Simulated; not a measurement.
# In5GaN6: one candidate of a structure search, part 3 of 4

Aim: relax a trial structure of In5GaN6 and see where it ends.

DFT PBE, scalar-relativistic, plane waves, PAW. The steps go on from the part before.

## Step 5: Coarse relaxation, continued

The end of the coarse run is made exact in the group found at a tolerance of 0.06 Å and reduced to its primitive cell.

File input.yaml:

```yaml
crystal:
  lattice:
    - [3.2979526601, 0.0, 0.0]
    - [0.0, 3.2979526601, 0.0]
    - [0.0, 0.0, 13.9245218464]
  atoms:
    - { symbol: In, position: [0.0, 0.0, 0.1710002734] }
    - { symbol: In, position: [0.5, 0.5, 0.3416398848] }
    - { symbol: In, position: [0.5, 0.5, 0.6583601152] }
    - { symbol: In, position: [0.0, 0.0, 0.8289997266] }
    - { symbol: In, position: [0.5, 0.5, 0.0] }
    - { symbol: Ga, position: [0.0, 0.0, 0.5] }
    - { symbol: "N", position: [0.0, 0.0, 0.0] }
    - { symbol: "N", position: [0.5, 0.5, 0.1708467624] }
    - { symbol: "N", position: [0.0, 0.0, 0.3458296372] }
    - { symbol: "N", position: [0.5, 0.5, 0.5] }
    - { symbol: "N", position: [0.0, 0.0, 0.6541703628] }
    - { symbol: "N", position: [0.5, 0.5, 0.8291532376] }
basis:
  ecutwfc: 420
kpoints:
  mp_grid: { grid: [6, 6, 2] }
hamiltonian:
  xc: pbe
scf:
  occupations: { method: gaussian, width: 0.1 }
  lower_state_search: "off"
output:
  forces: true
  stress: true
  eigenvalues: true
relax:
  adjacent_minimum: "off"
  f_tol: 0.04
  max_steps: 70
  cell: { stress_tol: 0.4 }
```

Command:

```console
$ dft run input.yaml --threads 1 --pin off --max-ram 2560MiB --backend cpu --events-out ev --progress --plain --runs-dir out
```

Standard output:

```text
Warning: RAYON_NUM_THREADS=1 ignored (pool sized by the plan → 1); use --threads N
Engine: dft, x86_64-unknown-linux-gnu
Pseudopotentials: kind: paw
Pseudopotential: In, paw, valence charge 13, recommended cutoff 420 eV (normal), In.paw
Pseudopotential: Ga, paw, valence charge 13, recommended cutoff 420 eV (normal), Ga.paw
Pseudopotential: N, paw, valence charge 5, recommended cutoff 420 eV (normal), N.paw
Functional definition: PBE
  parameter kappa = 0.804
  parameter beta = 0.06672455060314922
  exchange = pbe_x(kappa = kappa, mu = beta*pi^2/3)
  correlation = pbe_c(beta = beta)
Crystal: 12 atoms, lattice volume = 151.450 Å³
Basis set: ecut = 420 eV, 2975 PW (Γ), exchange–correlation on 48×48×192 points (8 copies of the dense FFT grid, shifted against one another)
Bands: 66, of which v1, the nominal top of the filled ones, is band 54 counted from 1 (53 counted from 0)
Symmetry: 16 space group operations
Space group: P4/mmm (ITA 123), of the structure as read, at distance tolerance 5.3e-5 Å
k-points: 20 of 72
Non-local potential: In, projectors of the file, l = 0: 2, l = 1: 2, l = 2: 2, l = 3: 2
Non-local potential: Ga, projectors of the file, l = 0: 2, l = 1: 2, l = 2: 3, l = 3: 1
Non-local potential: N, projectors of the file, l = 0: 2, l = 1: 2, l = 2: 1
PAW form: soft (Blöchl's): semilocal exchange-correlation on the pseudo side does not see the compensation charge
PAW one-centre angular grid: In, 590 points (default); XC on 64 Gauss nodes
PAW one-centre angular grid: Ga, 590 points (default); XC on 64 Gauss nodes
PAW one-centre angular grid: N, 110 points (default); XC on 64 Gauss nodes
Initial density: superposition of atomic densities (neutral atoms: chi_scale 0, normalization atom), corrected by the library's trained network
Initial wavefunctions: pseudopotential atomic-orbital guess
Functional: x = pbe(κ = 0.804, μ = 0.2195149727645171), c = pbe(β = 0.06672455060314922)
SCF iter   1: F=—  HF=-34072.428475 eV  |F-HF|=—  |Δ(HF+E_count)|=         —  Δρ=1.90e-3  dr2=1.32e-2  ethr=1.77e-3  ⟨swp⟩=8.2  Hψ=4961  notcnv=0  defer=7
preconditioner: auto → Resta (q_TF=auto, 2.579 Å⁻¹)  ε∞=5.2  [insulator: Δε(μ)=0.421 eV  Ē_g=15.359 eV  σ=0.100 eV  W_gap=0.63  n_scr=38 (ndim 8)  ℏωp=31.4 eV  f_vac=0.000  D(μ)=1.25/eV (n_scr^D=4)  ε∞_Penn≈5.2]
SCF iter   2: F=—  HF=-34072.427946 eV  |F-HF|=—  |Δ(HF+E_count)|=   5.30e-4  Δρ=8.89e-4  dr2=3.38e-3  ethr=1.22e-5  ⟨swp⟩=2.0  Hψ=1923  notcnv=0  defer=11
SCF iter   3: F=—  HF=-34072.427720 eV  |F-HF|=—  |Δ(HF+E_count)|=   2.26e-4  Δρ=1.96e-4  dr2=9.89e-5  ethr=3.13e-6  ⟨swp⟩=2.0  Hψ=1424  notcnv=0  defer=11
SCF iter   4: F=—  HF=-34072.427847 eV  |F-HF|=—  |Δ(HF+E_count)|=   1.28e-4  Δρ=8.01e-5  dr2=8.83e-6  ethr=9.16e-8  ⟨swp⟩=2.0  Hψ=2199  notcnv=0  defer=11
SCF iter   5: F=—  HF=-34072.427843 eV  |F-HF|=—  |Δ(HF+E_count)|=   4.71e-6  Δρ=2.81e-5  dr2=1.42e-6  ethr=8.17e-9  ⟨swp⟩=2.0  Hψ=2247  notcnv=0  defer=11
SCF iter   6: F=—  HF=-34072.427842 eV  |F-HF|=—  |Δ(HF+E_count)|=   4.72e-7  Δρ=8.16e-6  dr2=1.46e-7  ethr=1.32e-9  ⟨swp⟩=2.0  Hψ=2215  notcnv=0  defer=11
SCF iter   7: F=-34072.427842 eV  HF=-34072.427842 eV  |F-HF|=2.45e-9  |Δ(HF+E_count)|=   8.35e-9  Δρ=1.94e-6  dr2=7.68e-9  ethr=9.26e-11  ⟨swp⟩=11.3  Hψ=5186  notcnv=0
SCF 1 converged in 7 iterations: F = -34072.427842 eV  dr2 = 7.68e-9
relax step   1: F+E_penalty+E_count = -34072.42784221 eV  Δ(F+E_penalty+E_count) = +0.000e0 eV  max|allowed force component| = 5.135e-2 eV/Å  Δτ_max = 0.0000 Å  P = -0.505 GPa  Ω = 151.450 Å³  (7 SCF iters, dr2 threshold 1.00e-7 eV, accepted)
Crystal: 12 atoms, lattice volume = 150.801 Å³
Basis set: ecut = 420 eV, 2967 PW (Γ), exchange–correlation on 48×48×192 points (8 copies of the dense FFT grid, shifted against one another)
Initial density: handed on by an earlier stage of this run
Initial wavefunctions: those handed on with the density
iter 1 solved again at ethr=1.05e-6 eV; its pass at ethr=3.10e-3 eV (dr2=1.13e-3 eV) is discarded
SCF iter   1: F=—  HF=-34072.431017 eV  |F-HF|=—  |Δ(HF+E_count)|=         —  Δρ=8.50e-4  dr2=1.21e-3  ethr=1.05e-6  ⟨swp⟩=2.3  Hψ=5412  notcnv=0
preconditioner: auto → Resta (q_TF=auto, 2.581 Å⁻¹)  ε∞=5.2  [insulator: Δε(μ)=0.437 eV  Ē_g=15.377 eV  σ=0.100 eV  W_gap=0.63  n_scr=38 (ndim 8)  ℏωp=31.4 eV  f_vac=0.000  D(μ)=1.25/eV (n_scr^D=4)  ε∞_Penn≈5.2]
SCF iter   2: F=—  HF=-34072.430763 eV  |F-HF|=—  |Δ(HF+E_count)|=   2.54e-4  Δρ=3.63e-4  dr2=2.46e-4  ethr=1.05e-6  ⟨swp⟩=2.0  Hψ=1561  notcnv=0
SCF iter   3: F=—  HF=-34072.430840 eV  |F-HF|=—  |Δ(HF+E_count)|=   7.75e-5  Δρ=6.78e-5  dr2=5.29e-6  ethr=2.28e-7  ⟨swp⟩=2.0  Hψ=1668  notcnv=0
iter 4 did not close the SCF: its close was put off for the readings that it lacked (scf_convergence_deferred on its scf_iter line)
SCF iter   4: F=-34072.430840 eV  HF=-34072.430840 eV  |F-HF|=6.89e-7  |Δ(HF+E_count)|=   6.82e-8  Δρ=1.59e-5  dr2=2.74e-7  ethr=4.89e-9  ⟨swp⟩=2.2  Hψ=2286  notcnv=0
iter 5 did not close the SCF: its close was put off for the readings that it lacked (scf_convergence_deferred on its scf_iter line)
SCF iter   5: F=-34072.430840 eV  HF=-34072.430840 eV  |F-HF|=1.02e-8  |Δ(HF+E_count)|=   2.37e-7  Δρ=5.03e-6  dr2=3.30e-8  ethr=2.54e-10  ⟨swp⟩=2.1  Hψ=2383  notcnv=0
SCF iter   6: F=-34072.430840 eV  HF=-34072.430840 eV  |F-HF|=2.04e-9  |Δ(HF+E_count)|=   8.52e-9  Δρ=1.67e-6  dr2=3.73e-9  ethr=3.06e-11  ⟨swp⟩=2.3  Hψ=4014  notcnv=0
SCF 2 converged in 6 iterations: F = -34072.430840 eV  dr2 = 3.73e-9
relax step   2: F+E_penalty+E_count = -34072.43084006 eV  Δ(F+E_penalty+E_count) = -2.998e-3 eV  max|allowed force component| = 7.201e-3 eV/Å  Δτ_max = 0.0046 Å  P = +0.177 GPa  Ω = 150.801 Å³  energy of the carried Pulay correction = +1.817e-3 eV  (6 SCF iters, dr2 threshold 1.05e-6 eV, accepted)
Initial wavefunctions: pseudopotential atomic-orbital guess (no wavefunctions were taken with the density)
iter 1 solved again at ethr=8.74e-9 eV; its pass at ethr=3.10e-3 eV (dr2=9.44e-6 eV) is discarded
SCF iter   1: F=—  HF=-34072.429054 eV  |F-HF|=—  |Δ(HF+E_count)|=         —  Δρ=2.14e-5  dr2=1.28e-7  ethr=8.74e-9  ⟨swp⟩=4.0  Hψ=9077  notcnv=0
preconditioner: auto → Resta (q_TF=auto, 2.581 Å⁻¹)  ε∞=5.2  [insulator: Δε(μ)=0.428 eV  Ē_g=15.378 eV  σ=0.100 eV  W_gap=0.63  n_scr=38 (ndim 8)  ℏωp=31.4 eV  f_vac=0.000  D(μ)=1.26/eV (n_scr^D=4)  ε∞_Penn≈5.2]
SCF iter   2: F=—  HF=-34072.429196 eV  |F-HF|=—  |Δ(HF+E_count)|=   1.42e-4  Δρ=1.09e-5  dr2=2.74e-8  ethr=1.19e-10  ⟨swp⟩=2.1  Hψ=2404  notcnv=0
iter 3 did not close the SCF: its close was put off for the readings that it lacked (scf_convergence_deferred on its scf_iter line)
SCF iter   3: F=-34072.429196 eV  HF=-34072.429196 eV  |F-HF|=4.27e-9  |Δ(HF+E_count)|=   8.63e-8  Δρ=2.65e-6  dr2=2.30e-9  ethr=2.53e-11  ⟨swp⟩=2.0  Hψ=2402  notcnv=0
iter 4 did not close the SCF: its close was put off for the readings that it lacked (scf_convergence_deferred on its scf_iter line)
SCF iter   4: F=-34072.429196 eV  HF=-34072.429196 eV  |F-HF|=4.29e-10  |Δ(HF+E_count)|=   5.46e-9  Δρ=6.54e-7  dr2=3.06e-10  ethr=2.13e-12  ⟨swp⟩=2.0  Hψ=2388  notcnv=0
iter 5 did not close the SCF: its close was put off for the readings that it lacked (scf_convergence_deferred on its scf_iter line)
SCF iter   5: F=-34072.429196 eV  HF=-34072.429196 eV  |F-HF|=2.18e-11  |Δ(HF+E_count)|=  8.73e-11  Δρ=1.68e-7  dr2=2.55e-11  ethr=1.00e-12  ⟨swp⟩=2.0  Hψ=1925  notcnv=0
SCF iter   6: F=-34072.429196 eV  HF=-34072.429196 eV  |F-HF|=1.46e-11  |Δ(HF+E_count)|=  1.46e-11  Δρ=5.97e-8  dr2=4.16e-12  ethr=1.00e-12  ⟨swp⟩=3.5  Hψ=3312  notcnv=0
SCF 3 converged in 6 iterations: F = -34072.429196 eV  dr2 = 4.16e-12
relax step   3: F+E_penalty+E_count = -34072.42919614 eV  Δ(F+E_penalty+E_count) = +1.644e-3 eV  max|allowed force component| = 7.199e-3 eV/Å  Δτ_max = 0.0000 Å  P = +0.165 GPa  Ω = 150.801 Å³  stress off target by 2.04e-1 GPa  SCF on the basis re-selected at this cell (its energy is not comparable with the rows above)  (6 SCF iters)
basis re-selected at this cell: Δ(F+E_penalty+E_count) = +1.644e-3 eV, ΔP = -0.012 GPa vs the last step (what re-selecting the basis moved, of the pressure what is left beyond the Pulay correction that the steps carried, after the strain that the cell walked since its last selection, with what the two solves' SCF thresholds leave and, on support functions, any second-order correction that the steps lacked; it is no measure of the basis error at this ecutwfc). This SCF's stress stands 2.04e-1 GPa from its target on what of the cell is left free (relax.cell.stress_tol is 4.00e-1 GPa) and its largest allowed force component is 7.20e-3 eV/Å (relax.f_tol is 4.00e-2 eV/Å): within both
SCF converged after 6 iterations
Free energy (F): -34072.429196 eV
Harris-Foulkes:  -34072.429196 eV  (|F-HF|=1.46e-11)
Internal energy: -34072.422904 eV  (E = F + TS)
E sigma→0 (E₀):  -34072.426050 eV
Entropy (-TS):   -0.006292 eV (-0.524 meV/atom)
Fermi energy:    12.479142 eV
--- Per-component energies (eV) ---
  E_band       = 247.526071
  E_kinetic    = 2110.575279
  E_local      = -6985.653376  (includes V_loc(G=0)·N_el)
  E_nonlocal   = 2555.339973
  E_hartree    = 2828.087000
  E_xc         = -1498.490072
  E_vxc        = -1005.048919  (∫ρ·V_xc dr)
  E_paw        = -23552.937142  (= ΣΔE_a)
  E_vpaw       = -2083.861361  (= ΣTr[D̂ρ^β])
  E_aug_tail   = 0.000514  (compensation charges beyond the density's cutoff)
  E_ewald      = -9529.345079
  E_smearing   = -0.006292  (= −TS)
  E_closure    = -0.000000  (closes the sum)
  Σ components = -34072.429196   (vs F -34072.429196, Δ=0.00e0)
--- Forces (eV/Å), atoms counted from 1 ---
  atom   1  In    -0.00000000     0.00000000    -0.00529628
  atom   2  In    -0.00000000     0.00000000    -0.00177305
  atom   3  In     0.00000000    -0.00000000     0.00177305
  atom   4  In     0.00000000    -0.00000000     0.00529628
  atom   5  In     0.00000000     0.00000000     0.00000000
  atom   6  Ga    -0.00000000    -0.00000000     0.00000000
  atom   7  N      0.00000000     0.00000000     0.00000000
  atom   8  N      0.00000000    -0.00000000     0.00719855
  atom   9  N     -0.00000000     0.00000000    -0.00558720
  atom  10  N     -0.00000000    -0.00000000     0.00000000
  atom  11  N      0.00000000    -0.00000000     0.00558720
  atom  12  N     -0.00000000     0.00000000    -0.00719855
  max |Σ_I F_I| component: 7.08e-28 eV/Å
--- Stress (GPa, compression-positive) ---
        0.203981       0.000000      -0.000000
        0.000000       0.203981      -0.000000
       -0.000000      -0.000000       0.088048
  P = ⅓ Tr σ = 0.1653 GPa (1.653 kbar)
--- Band table (eV; the first three rows and the last of 20) ---
  k-point 0: bands = ["-3.1665", "-3.1039", "-2.9318", "-2.8309", "-2.6656", "-2.5397", "-1.7561", "-1.7154", "-1.6644", "-1.6387", "-1.6326", "-1.6326", "-1.5500", "-1.4829", "-1.4565", "-1.4565", "-1.3657", "-1.3657", "-1.3072", "-1.2997", "-1.2982", "-1.2903", "-1.2697", "-1.1839", "-1.1839", "-1.1817", "-1.1598", "-0.9604", "-0.9604", "-0.9236", "-0.9236", "-0.9214", "-0.9182", "0.1920", "0.3206", "1.9358", "6.6546", "7.5429", "8.0619", "9.3099", "9.4316", "9.7745", "9.7745", "10.2588", "10.2588", "10.2711", "10.2711", "11.0826", "11.0826", "11.1760", "11.1760", "11.4929", "11.8471", "11.8471", "12.1203", "12.8849", "14.4619", "14.6298", "15.2153", "15.4645", "20.0493", "20.0627", "20.3871", "20.5350", "20.8257", "21.6729"]
  k-point 1: bands = ["-3.1409", "-3.0073", "-2.9855", "-2.9750", "-2.6315", "-2.5146", "-1.7556", "-1.7168", "-1.6633", "-1.6387", "-1.6325", "-1.6325", "-1.5503", "-1.4576", "-1.4576", "-1.4502", "-1.3634", "-1.3634", "-1.3262", "-1.3066", "-1.2998", "-1.2988", "-1.2697", "-1.1865", "-1.1865", "-1.1818", "-0.9537", "-0.9537", "-0.9290", "-0.9290", "-0.9213", "-0.9183", "-0.8209", "-0.6342", "1.2003", "1.5324", "6.9184", "7.1878", "8.3505", "8.7642", "9.8918", "9.8918", "9.9245", "9.9245", "10.3941", "10.4323", "10.7040", "10.7040", "10.7426", "10.7426", "11.3042", "11.3042", "11.8414", "11.8414", "13.1107", "13.1917", "13.5680", "13.8260", "15.7001", "16.1832", "19.7099", "20.0915", "20.2865", "20.3516", "20.7902", "21.2201"]
  k-point 2: bands = ["-3.0008", "-2.8576", "-2.7324", "-2.6292", "-2.4082", "-2.3521", "-1.7374", "-1.6644", "-1.6578", "-1.6490", "-1.6330", "-1.6160", "-1.5202", "-1.5110", "-1.4930", "-1.4527", "-1.4144", "-1.4032", "-1.3561", "-1.3473", "-1.2896", "-1.2779", "-1.2381", "-1.2353", "-1.2333", "-1.1726", "-1.1642", "-1.0186", "-0.9928", "-0.9839", "-0.9807", "-0.9433", "-0.9258", "0.1844", "0.3196", "1.7503", "7.0159", "7.0248", "7.4040", "8.2625", "8.2687", "8.5409", "9.8198", "10.1802", "10.1876", "10.2378", "10.6212", "10.6584", "11.3121", "11.4026", "11.4713", "11.7865", "11.7914", "12.0432", "13.8959", "14.3172", "15.1734", "15.4148", "15.6605", "15.8406", "19.3359", "19.5105", "20.0506", "20.4027", "20.6789", "20.7263"]
  k-point 19: bands = ["-3.1873", "-3.1089", "-3.0697", "-2.9928", "-2.7634", "-2.4877", "-1.7064", "-1.7064", "-1.6821", "-1.6821", "-1.5826", "-1.5779", "-1.5262", "-1.5262", "-1.2897", "-1.2897", "-1.2895", "-1.2706", "-1.2155", "-1.1731", "-1.1027", "-1.1027", "-1.0505", "-1.0496", "-1.0407", "-1.0407", "-1.0084", "-1.0084", "-0.7610", "-0.7609", "1.1332", "1.7328", "1.7366", "1.8183", "1.8968", "1.8978", "6.8501", "6.8501", "6.8782", "6.8782", "8.1430", "8.1430", "8.1593", "8.1593", "8.1947", "8.7309", "9.2006", "9.3140", "9.3569", "9.3569", "9.4198", "9.4247", "9.9669", "9.9669", "13.3499", "13.3861", "13.7448", "14.1914", "16.3433", "16.9139", "19.9484", "19.9484", "20.1010", "20.1010", "20.5012", "20.5012"]
--- Relaxed structure (2 steps of the walk, 2 accepted, 1 SCFs on fresh bases) ---
  F+E_penalty+E_count = -34072.42919614 eV   max|allowed force component| = 7.199e-3 eV/Å   (the final SCF, on the basis selected at the relaxed cell)
  cell:  # Å, volume = 150.8010 Å³
    - [3.2941375649102773, -5.957973018558857e-35, 2.589158196541691e-35]
    - [-5.957973018558857e-35, 3.2941375649102773, -1.454583256484096e-37]
    - [-1.6459220057140806e-35, -6.141500021321197e-37, 13.896994028617096]
  atoms:
    - { symbol: In, position: [5.19976590173853e-34, 8.578119101604055e-37, 0.171188527419682] }
    - { symbol: In, position: [0.5, 0.5, 0.3416826017095454] }
    - { symbol: In, position: [0.5, 0.5, 0.6583173982904549] }
    - { symbol: In, position: [5.21231229200348e-34, 8.578119101604057e-37, 0.8288114725803181] }
    - { symbol: In, position: [0.5, 0.5, 1.6704779438076223e-52] }
    - { symbol: Ga, position: [-7.695071838297104e-34, -9.671175829232273e-37, 0.5000000000000001] }
    - { symbol: N, position: [5.83506948151827e-34, 1.5421604700667682e-36, 1.2868893973670072e-85] }
    - { symbol: N, position: [0.5, 0.5, 0.1706799954582727] }
    - { symbol: N, position: [-1.024141877161536e-33, -1.0811756762409544e-36, 0.3455026686265789] }
    - { symbol: N, position: [0.5, 0.5, 0.5000000000000001] }
    - { symbol: N, position: [-1.0264230390278907e-33, -1.0811756762409544e-36, 0.6544973313734214] }
    - { symbol: N, position: [0.5, 0.5, 0.8293200045417275] }
```

Wall time 68 s (1 thread of Intel Xeon at 2.50GHz (Skylake/Cascade Lake), shared host); peak memory 0.53 GiB.

The steps of the relaxation:

| step | energy from step 1 (eV/cell) | largest force component (eV/Å) | pressure (GPa) | volume (Å³) |
| --- | --- | --- | --- | --- |
| 1 | 0.0000 | 0.0513 | -0.51 | 151.45 |
| 2 | -0.0030 | 0.0072 | 0.18 | 150.80 |
| 3 | -0.0014 | 0.0072 | 0.17 | 150.80 |

Step 1 is the start. Step 3 repeats the geometry before it on a plane-wave basis chosen anew for that cell, so its energy need not be comparable with the rows above.

|  | before | after | change |
| --- | --- | --- | --- |
| a (Å) | 3.298 | 3.294 | -0.1 % |
| b (Å) | 3.298 | 3.294 | -0.1 % |
| c (Å) | 13.925 | 13.897 | -0.2 % |
| volume (Å³/atom) | 12.62 | 12.57 | -0.4 % |
| shortest distance (Å) | 2.147 | 2.147 | 0.0 % |
| space group (0.01 Å) | P4/mmm | P4/mmm | same |

Forces and stress were held to the start's 16 operations: a distortion of lower symmetry was not tested.

## Step 6: Spin check on a coarse mesh

File input.yaml:

```yaml
crystal:
  lattice:
    - [3.2941375649, 0.0, 0.0]
    - [0.0, 3.2941375649, 0.0]
    - [0.0, 0.0, 13.8969940286]
  atoms:
    - { symbol: In, position: [0.0, 0.0, 0.1711885274] }
    - { symbol: In, position: [0.5, 0.5, 0.3416826017] }
    - { symbol: In, position: [0.5, 0.5, 0.6583173983] }
    - { symbol: In, position: [0.0, 0.0, 0.8288114726] }
    - { symbol: In, position: [0.5, 0.5, 0.0] }
    - { symbol: Ga, position: [0.0, 0.0, 0.5] }
    - { symbol: "N", position: [0.0, 0.0, 0.0], spin: 1.0 }
    - { symbol: "N", position: [0.5, 0.5, 0.1706799955], spin: 1.0 }
    - { symbol: "N", position: [0.0, 0.0, 0.3455026686], spin: 1.0 }
    - { symbol: "N", position: [0.5, 0.5, 0.5], spin: 1.0 }
    - { symbol: "N", position: [0.0, 0.0, 0.6544973314], spin: 1.0 }
    - { symbol: "N", position: [0.5, 0.5, 0.8293200045], spin: 1.0 }
basis:
  ecutwfc: 420
kpoints:
  mp_grid: { grid: [6, 6, 2] }
hamiltonian:
  xc: pbe
scf:
  occupations: { method: gaussian, width: 0.1 }
  lower_state_search: "off"
output:
  forces: true
  stress: true
  eigenvalues: true
  populations: true
magnetization:
  spin_polarized: true
```

Command:

```console
$ dft run input.yaml --threads 1 --pin off --max-ram 2560MiB --backend cpu --events-out ev --progress --plain --runs-dir out
```

Standard output, cut to the lines that bear on the results:

```text
[...]
SCF converged after 16 iterations
Magnetization: 0.0000 μB (54.0000 up, 54.0000 down)
Absolute magnetization: 0.0000 μB (∫|ρ↑−ρ↓|, with the PAW one-centre terms)
Spin contamination: 0.0000 ħ² per cell (⟨S²⟩ above its minimum at these occupations)
[...]
Free energy (F): -34072.429196 eV
[...]
E sigma→0 (E₀):  -34072.426050 eV
Entropy (-TS):   -0.006292 eV (-0.524 meV/atom)
Fermi energy:    12.479137 eV
[...]
  site symbol       q [e]    m [muB]
     0     In     12.0900     0.0000
     1     In     12.0573    -0.0000
     2     In     12.0573    -0.0000
     3     In     12.0900     0.0000
     4     In     12.0869     0.0000
     5     Ga     12.3044    -0.0000
     6      N      5.8674    -0.0000
     7      N      5.8628    -0.0000
     8      N      5.8361     0.0000
     9      N      5.7807     0.0000
    10      N      5.8361     0.0000
    11      N      5.8628    -0.0000
  spilling = 0.002482 (of n_electrons = 108.000000)
```

Run time: 87 s. Hardware: 1 thread of Intel Xeon at 2.50GHz (Skylake/Cascade Lake), shared host; peak memory 0.66 GiB.

Per atom:

```tsv
atom	Löwdin electrons
In1	12.09
In2	12.06
In3	12.06
In4	12.09
In5	12.09
Ga6	12.30
N7	5.87
N8	5.86
N9	5.84
N10	5.78
N11	5.84
N12	5.86
```

The Löwdin counts miss 0.27 of the 108 electrons, which the atomic orbitals do not span, so they are no charges.

The same cell is solved with trial moments on N. The largest site moment that stays is 0.00 μB and the cell's total 0.00 μB. The workflow keeps spin only above 0.25 μB on a site, so the next run goes without spin.

[end of part 3 of 4]
